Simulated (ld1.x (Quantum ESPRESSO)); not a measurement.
# Pseudopotential generation for rubidium: TM, PBE

Aim: build the potential from the settings below, then test how well it stands in for the atom: other configurations, scattering, ghost states and the plane-wave cutoff that it needs.

Program: ld1.x (Quantum ESPRESSO) 7.5. Reference atom: PBE, scalar-relativistic, spherical and spin-unpolarised. All values are calculated.

## 1. The atom and the settings

Typed settings, in words:

| Item | Value |
| --- | --- |
| element | rubidium (Rb, Z = 37) |
| type | norm-conserving Troullier–Martins (Kleinman–Bylander form) |
| frozen core | [Kr] |
| valence charge | 1 |
| reference configuration | 5s1 5p0 |
| partial waves | 5p (bound, empty): rc 3.45 bohr; 4d channel at -0.1 Ry: rc 3.30 bohr; 5s (bound): rc 3.55 bohr |
| local potential | the s channel |
| core correction | Bessel-smoothed model core inside 2.55 bohr |

## 2. Generation

Rb.in

```
 &input
   title='Rb', zed=37., rel=1, dft='PBE', iswitch=3,
   config='[Kr] 4d-2 5s1 5p0',
   nld=3, rlderiv=3.85, eminld=-2.0, emaxld=5.0, deld=0.02
 /
 &inputp
   pseudotype=2, tm=.true., lloc=0,
   nlcc=.true., new_core_ps=.true., rcore=2.55,
   file_pseudopw='Rb.UPF', file_wfcaegen='ae.wfc', file_wfcncgen='nc.wfc', file_beta='beta', file_chi='chi'
 /
3
5P  2  1   0.00   0.00  3.45  3.45  0.0
4D  3  2  -2.00  -0.10  3.30  3.30  0.0
5S  1  0   1.00   0.00  3.55  3.55  0.0
 &test
   configts(1)='5s1 5p0'
 /
```

The run is started by

```console
$ ld1.x < Rb.in > Rb.out
```

What the program wrote to Rb.out (without the banner and most projector matrices):

```text
     Program LD1 v.7.5
     --------------------------- All-electron run ----------------------------

     Rb
     scalar relativistic calculation

     atomic number is 37.00
     dft =PBE   lsd =0 sic =0 latt =0  beta=0.20 tr2=1.0E-14
     Exchange-correlation= PBE
                           (   1   4   3   4   0   0   0)
     mesh =1219 r(mesh) = 100.89517 a.u. xmin = -7.00 dx = 0.01250
     1 Ry =  13.60569312 eV, c = 137.03599908

     n l     nl                  e(Ry)          e(Ha)          e(eV)
     1 0     1S 1( 2.00)     -1104.9653      -552.4827    -15033.8190
     2 0     2S 1( 2.00)      -147.6027       -73.8014     -2008.2376
     2 1     2P 1( 6.00)      -130.8456       -65.4228     -1780.2446
     3 0     3S 1( 2.00)       -21.9027       -10.9513      -298.0010
     3 1     3P 1( 6.00)       -16.5281        -8.2640      -224.8757
     4 0     4S 1( 2.00)        -2.3441        -1.1720       -31.8931
     4 1     4P 1( 6.00)        -1.1733        -0.5867       -15.9639
     3 2     3D 1(10.00)        -7.6412        -3.8206      -103.9637
     5 0     5S 1( 1.00)        -0.1640        -0.0820        -2.2314
     5 1     5P 1( 0.00)        -0.0550        -0.0275        -0.7488

     final scf error:  3.4E-15 reached in  35 iterations

     Etot =   -5962.397269 Ry,   -2981.198635 Ha,  -81122.547526 eV

     Ekin =    6106.474080 Ry,    3053.237040 Ha,   83082.812402 eV
     Encl =  -14369.272565 Ry,   -7184.636283 Ha, -195503.912926 eV
     Eh   =    2501.730071 Ry,    1250.865036 Ha,   34037.771627 eV
     Exc  =    -201.328856 Ry,    -100.664428 Ha,   -2739.218628 eV

     normalization and overlap integrals

     s(1S/1S) =  1.000000  <r> =   0.0403  <r2> =    0.0022  r(max) =   0.0264
     s(2S/2S) =  1.000000  <r> =   0.1778  <r2> =    0.0373  r(max) =   0.1498
     s(2P/2P) =  1.000000  <r> =   0.1551  <r2> =    0.0294  r(max) =   0.1196
     s(3S/3S) =  1.000000  <r> =   0.5106  <r2> =    0.2994  r(max) =   0.4500
     s(3P/3P) =  1.000000  <r> =   0.5188  <r2> =    0.3145  r(max) =   0.4444
     s(4S/4S) =  1.000000  <r> =   1.4556  <r2> =    2.4173  r(max) =   1.2543
     s(4P/4P) =  1.000000  <r> =   1.7265  <r2> =    3.4651  r(max) =   1.4213
     s(3D/3D) =  1.000000  <r> =   0.5253  <r2> =    0.3382  r(max) =   0.3922
     s(5S/5S) =  1.000000  <r> =   5.2464  <r2> =   31.6785  r(max) =   4.3780
     s(5P/5P) =  1.000000  <r> =   7.6044  <r2> =   66.9191  r(max) =   6.2126

     ------------------------ End of All-electron run ------------------------

     --------------------- Generating NC pseudopotential ---------------------

      Generating local pot.: lloc=0, matching radius rcloc =   3.5500

      Computing core charge for nlcc:

       r > 2.56 : true rho core
      Core charge pseudized with two Bessel functions
      Integrated core pseudo-charge :   8.38

      Wfc   5P  rcut= 3.452  Using Troullier-Martins method

      Wfc   4D  rcut= 3.284  Using Troullier-Martins method

     ------------------- End of pseudopotential generation -------------------

     [... the all-electron block is printed once more ...]


     Computing logarithmic derivative in   3.83954
     Computing logarithmic derivative in   3.83954
     Computing the partial wave expansion
       no projector for channel:   0
     R is outside the sphere for l=    1 j= 0.00
     R is outside the sphere for l=    2 j= 0.00

     ---------------------- Testing the pseudopotential ----------------------

     Rb
     scalar relativistic calculation

     atomic number is 37.00   valence charge is  1.00
     dft =PBE   lsd =0 sic =0 latt =0  beta=0.20 tr2=1.0E-14
     mesh =1219 r(mesh) = 100.89517 xmin = -7.00 dx = 0.01250

     n l     nl             e AE (Ry)        e PS (Ry)    De AE-PS (Ry)
     1 0     5S   1( 1.00)       -0.16400       -0.16400        0.00000
     2 1     5P   1( 0.00)       -0.05503       -0.05503       -0.00000

     eps = 7.7E-15  iter =  9

     Etot =   -5962.397269 Ry,   -2981.198635 Ha,  -81122.547526 eV
     Etotps =    -7.982738 Ry,      -3.991369 Ha,    -108.610677 eV

     Ekin =       0.093063 Ry,       0.046532 Ha,       1.266189 eV
     Encl =      -0.342067 Ry,      -0.171034 Ha,      -4.654065 eV
     Ehrt =       0.171970 Ry,       0.085985 Ha,       2.339776 eV
     Ecxc =      -7.905704 Ry,      -3.952852 Ha,    -107.562577 eV
     (Ecc =      -7.676237 Ry,      -3.838119 Ha,    -104.440531 eV)

     ---------------------- End of pseudopotential test ----------------------
```

Run time: 0.89 s. Hardware: 1 thread of Neoverse-V1, shared host. (Generation and the later configuration tests together.)

Partial waves on a coarse radial grid (AE all-electron, PS pseudo):

| r (bohr) | 5p AE | 5p PS |
| --- | --- | --- |
| 0.178 | -0.0061 | 0.0053 |
| 0.355 | 0.0726 | 0.0198 |
| 0.533 | 0.0387 | 0.0403 |
| 0.710 | -0.0317 | 0.0620 |
| 0.888 | -0.0909 | 0.0806 |
| 1.065 | -0.1256 | 0.0926 |
| 1.243 | -0.1372 | 0.0976 |
| 1.420 | -0.1305 | 0.0967 |
| 1.598 | -0.1107 | 0.0925 |
| 1.775 | -0.0828 | 0.0877 |
| 1.953 | -0.0500 | 0.0843 |
| 2.130 | -0.0151 | 0.0839 |
| 2.308 | 0.0206 | 0.0875 |
| 2.485 | 0.0555 | 0.0960 |
| 2.662 | 0.0892 | 0.1100 |
| 2.840 | 0.1215 | 0.1297 |
| 3.018 | 0.1519 | 0.1540 |
| 3.195 | 0.1802 | 0.1804 |
| 3.373 | 0.2066 | 0.2066 |
| 3.550 | 0.2309 | 0.2309 |
| 3.728 | 0.2534 | 0.2534 |
| 3.905 | 0.2739 | 0.2739 |
| 4.083 | 0.2928 | 0.2928 |
| 4.260 | 0.3099 | 0.3099 |
| 4.438 | 0.3255 | 0.3255 |
| 4.615 | 0.3392 | 0.3392 |

## 3. Transferability test

Rb.test.in

```
 &input
   title='Rb', zed=37., rel=1, dft='PBE', iswitch=2,
   config='[Kr] 4d-2 5s1 5p0'
 /
 &test
   file_pseudo='Rb.UPF', nconf=3,
   configts(1)='5s1 5p0',
   configts(2)='5s0.5 5p0',
   configts(3)='5s0 5p1'
 /
```

The run is started by

```console
$ ld1.x < Rb.test.in > Rb.test.out
```

Rb.test.out, the pseudopotential blocks, cut to the lines that bear on the results:

```text
     ---------------------- Testing the pseudopotential ----------------------

     Rb
     scalar relativistic calculation

     atomic number is 37.00   valence charge is  1.00
     dft =PBE   lsd =0 sic =0 latt =0  beta=0.20 tr2=1.0E-14
     mesh =1219 r(mesh) = 100.89517 xmin = -7.00 dx = 0.01250

     n l     nl             e AE (Ry)        e PS (Ry)    De AE-PS (Ry)
     1 0     5S   1( 1.00)       -0.16400       -0.16400        0.00000
     2 1     5P   1( 0.00)       -0.05503       -0.05503       -0.00000

     eps = 7.7E-15  iter =  9

     Etot =   -5962.397269 Ry,   -2981.198635 Ha,  -81122.547526 eV
     Etotps =    -7.982738 Ry,      -3.991369 Ha,    -108.610677 eV

     Ekin =       0.093063 Ry,       0.046532 Ha,       1.266189 eV
     Encl =      -0.342067 Ry,      -0.171034 Ha,      -4.654065 eV
     Ehrt =       0.171970 Ry,       0.085985 Ha,       2.339776 eV
     Ecxc =      -7.905704 Ry,      -3.952852 Ha,    -107.562577 eV
     (Ecc =      -7.676237 Ry,      -3.838119 Ha,    -104.440531 eV)

     ---------------------- End of pseudopotential test ----------------------

     ---------------------- Testing the pseudopotential ----------------------

     Rb
     [...]
     n l     nl             e AE (Ry)        e PS (Ry)    De AE-PS (Ry)
     1 0     5S   1( 0.50)       -0.30291       -0.30361        0.00069
     2 1     5P   1( 0.00)       -0.16522       -0.16555        0.00033

     eps = 1.0E-16  iter =  7

     Etot =   -5962.281266 Ry,   -2981.140633 Ha,  -81120.969215 eV
     Etotps =    -7.866612 Ry,      -3.933306 Ha,    -107.030706 eV
     dEtot_ae =       0.116004 Ry
     dEtot_ps =       0.116126 Ry,   Delta E=      -0.000122 Ry

     [...]
     ---------------------- End of pseudopotential test ----------------------

     ---------------------- Testing the pseudopotential ----------------------

     Rb
     [...]
     n l     nl             e AE (Ry)        e PS (Ry)    De AE-PS (Ry)
     1 0     5S   1( 0.00)       -0.21400       -0.21481        0.00081
     2 1     5P   1( 1.00)       -0.09887       -0.09888        0.00001

     eps = 9.5E-15  iter =  9

     Etot =   -5962.285541 Ry,   -2981.142770 Ha,  -81121.027377 eV
     Etotps =    -7.870598 Ry,      -3.935299 Ha,    -107.084945 eV
     dEtot_ae =       0.111729 Ry
     dEtot_ps =       0.112139 Ry,   Delta E=      -0.000410 Ry

     [...]
     ---------------------- End of pseudopotential test ----------------------
```

Excitation and ionisation energies from 5s1 5p0, with the error of the potential.

| valence configuration | charge | ΔE all-electron (eV) | error AE − PS (meV) |
| --- | --- | --- | --- |
| 5s0.5 5p0 | +0.5 | 1.578 | -1.7 |
| 5s0 5p1 | 0 | 1.520 | -5.6 |

## 4. Does it scatter like the atom?

Taken from the files of the generation run. The phase is arctan(r·u′/u) with u = r·R, unwrapped, with energies in Ry. A pole is an energy at which the radial function vanishes at the test radius. The pseudo phase is shifted by a multiple of π to meet the all-electron one at the reference energy. Levels narrower than the energy grid can be missing from the poles. The last column is the largest difference on the grid between −1 and +1 Ry.

| channel | radius (bohr) | reference (Ry) | poles AE | poles PS | window around the reference with phases within 0.05 rad (Ry) | largest difference near zero (rad) |
| --- | --- | --- | --- | --- | --- | --- |
| s | 3.84 | -0.16 | 1.09 | 0.91, 3.05 | below 1.0 | 0.039 |
| p | 3.84 | -0.06 | -1.13, 1.79 | 1.42 | -0.9 to 0.2 | 0.168 |
| d | 3.84 | -0.10 | 0.53, 3.20 | 0.60, 4.58 | below 0.7 | 0.072 |

Phases (rad) along the scan:

| E (Ry) | p AE | p PS | d AE | d PS |
| --- | --- | --- | --- | --- |
| -2.00 | 1.366 | -1.746 | 1.388 | 1.389 |
| -1.52 | 1.305 | -1.773 | 1.361 | 1.362 |
| -1.04 | -1.713 | -1.813 | 1.317 | 1.319 |
| -0.56 | -1.870 | -1.887 | 1.223 | 1.225 |
| -0.08 | -2.085 | -2.085 | 0.753 | 0.753 |
| 0.40 | -3.184 | -3.352 | -1.457 | -1.419 |
| 0.88 | -4.394 | -4.500 | -1.760 | -1.688 |
| 1.36 | -4.623 | -4.698 | -2.181 | -1.860 |
| 1.84 | -4.721 | -4.795 | -4.073 | -2.289 |
| 2.32 | -4.795 | -4.888 | -4.533 | -3.884 |
| 2.80 | -4.884 | -5.041 | -4.655 | -4.430 |
| 3.28 | -5.088 | -5.547 | -4.723 | -4.575 |
| 3.76 | -6.416 | -7.089 | -4.781 | -4.644 |
| 4.24 | -7.536 | -7.552 | -4.857 | -4.688 |
| 4.72 | -7.712 | -7.686 | -5.026 | -4.722 |

## 5. Cutoff and ghost test in a Bessel basis

This step uses the generator's waves and projectors in a separate script. Basis: spherical Bessel functions vanishing at 20 bohr, q² up to the cutoff; potential fixed at the reference.

All-electron valence levels (Ry): 5p -0.0550, 5s -0.1640. The lowest levels of each channel (Ry) by cutoff; the last column sums, over occupied levels, occupation times the distance from the level at 400 Ry. A positive value at high cutoff is not a bound level.

| cutoff (Ry) | p #1 | p #2 | d #1 | s #1 | f #1 | Σ f·Δε (mRy) |
| --- | --- | --- | --- | --- | --- | --- |
| 6 | -1.6266 | -0.0414 | 0.0099 | -0.1636 | 0.0812 | 0.4 |
| 8 | -2.8033 | -0.0507 | 0.0059 | -0.1639 | 0.0812 | 0.1 |
| 10 | -3.3697 | -0.0534 | 0.0044 | -0.1639 | 0.0812 | 0.1 |
| 400 | -3.7413 | -0.0546 | 0.0036 | -0.1640 | 0.0812 | 0.0 |

The sum stays within 10 mRy from 6 Ry or less and within 1 mRy from 6 Ry or less. The sum leaves out empty levels, which can need more. Ghost test: ghost state, bound below the all-electron valence or empty levels of the same l: p at -50.9 eV.

## 6. Summary of results

| quantity | value |
| --- | --- |
| cutoffs for 10 and 1 mRy, occupied levels | 6 Ry or less and 6 Ry or less |
| bound ghosts | p at -50.90 eV |
| largest test error (AE − PS) | -5.6 meV, for 5s0 5p1 |
| largest phase difference near zero energy, channels read | 0.168 rad |

In words: A bound ghost (p) makes it unfit for use: electrons can fall into a state that the atom doesn't have. The worst unpolarised test, 5s0 5p1, is off by 5.6 meV on 1.5 eV; by total energies transferability rates as good. Atomic tests can pass in spite of a ghost, since they solve only for the levels asked. It counts as soft on the atom at that tolerance, with 6 Ry or less needed at the looser tolerance. That counts occupied waves only; other projectors can need more. Of the channels read, p scatters worst near zero energy, by up to 0.17 rad. These are tests on the free atom; a crystal test is still owed.
